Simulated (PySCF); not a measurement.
# C3H9Tl (Tl(CH3)3): the cost of one run

The runs use PySCF 2.14.0; PBE, Tl def2-SVP with ECP60, C def2-SVP, H def2-SVP; scalar-relativistic core potentials, no spin–orbit coupling.

3 further runs of the same task are left out: 2 for a known fault of the program, 1 that didn't finish.

## Step 1: Starting geometry

13 atoms, charge 0, spin multiplicity 1.

Bond lengths: Tl1–C2 2.232 Å, Tl1–C6 2.232 Å, Tl1–C10 2.232 Å, C2–H3 1.090 Å, C2–H4 1.090 Å, C2–H5 1.090 Å, C6–H7 1.090 Å, C6–H8 1.090 Å, C6–H9 1.090 Å, C10–H11 1.090 Å, C10–H12 1.090 Å, C10–H13 1.090 Å. Angles: C2–Tl1–C6 180.0°, C2–Tl1–C10 90.0°, C6–Tl1–C10 90.0°, Tl1–C2–H3 109.5°, Tl1–C2–H4 109.5°, Tl1–C2–H5 109.5°, H3–C2–H4 109.5°, H3–C2–H5 109.5°, H4–C2–H5 109.5°, Tl1–C6–H7 109.5°, Tl1–C6–H8 109.5°, Tl1–C6–H9 109.5°, H7–C6–H8 109.5°, H7–C6–H9 109.5°, H8–C6–H9 109.5°, Tl1–C10–H11 109.5°, Tl1–C10–H12 109.5°, Tl1–C10–H13 109.5° and more.

As a file:

```
Tl    0.0000    0.0000    0.0000
C     0.0000    0.0000    2.2325
H    -1.0277    0.0000    2.5958
H     0.5138   -0.8900    2.5958
H     0.5138    0.8900    2.5958
C     0.0000    0.0000   -2.2325
H    -1.0277    0.0000   -2.5958
H     0.5138    0.8900   -2.5958
H     0.5138   -0.8900   -2.5958
C     2.2325    0.0000    0.0000
H     2.5958    0.0000   -1.0277
H     2.5958    0.8900    0.5138
H     2.5958   -0.8900    0.5138
```

Formal oxidation states: Tl +3.

## Step 2: SCF at the start, singlet

run.py (the lines that set the calculation) reads:

```python
mol = gto.M(atom='''
Tl     0.00000     0.00000     0.00000
C      0.00000     0.00000     2.23250
H     -1.02770     0.00000     2.59580
H      0.51380    -0.89000     2.59580
H      0.51380     0.89000     2.59580
C      0.00000     0.00000    -2.23250
H     -1.02770     0.00000    -2.59580
H      0.51380     0.89000    -2.59580
H      0.51380    -0.89000    -2.59580
C      2.23250     0.00000     0.00000
H      2.59580     0.00000    -1.02770
H      2.59580     0.89000     0.51380
H      2.59580    -0.89000     0.51380''',
    basis={'Tl': 'def2-SVP', 'C': 'def2-SVP', 'H': 'def2-SVP'},
    ecp={'Tl': 'def2-SVP'},
    charge=0, spin=0)
mf = dft.RKS(mol, xc='PBE')
mf.grids.atom_grid = (50, 194)
mf = mf.density_fit()  # fitting sets: Tl def2-universal-JKFIT, C def2-universal-JKFIT, H def2-universal-JKFIT
mf.conv_tol = 1e-08; mf.max_cycle = 55
mf.kernel(dm0)  # dm0: free metal ions and neutral atoms
```

Launch:

```console
$ OMP_NUM_THREADS=2 python run.py
```

What time and memory should one allow on 2 threads of Intel Xeon 6975P-C (Granite Rapids), shared host?

About 5.9 s, with a peak of 0.72 GiB.
